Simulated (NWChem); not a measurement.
|  | SMILES | formula | geometry optimised at |
|---|---|---|---|
| A | C1=CCC=C1 | C5H6 | PBE0/def2-SVP |
| B | C=CBr | C2H3Br | PBE0/def2-SVP |
| C | FC(F)(F)C(F)(F)F | C2F6 | PBE0/def2-SVP |
| D | CC(F)(Cl)Cl | C2H3Cl2F | PBE0/def2-SVP |

**Question.** Rank by dipole moment, lowest first, as NWChem gives it at B3LYP/def2-TZVP. Flexible species stand in one conformer each, which need not be the lowest.

**Answer.** C (0.00 D), A (0.47 D), B (1.39 D), D (1.97 D)
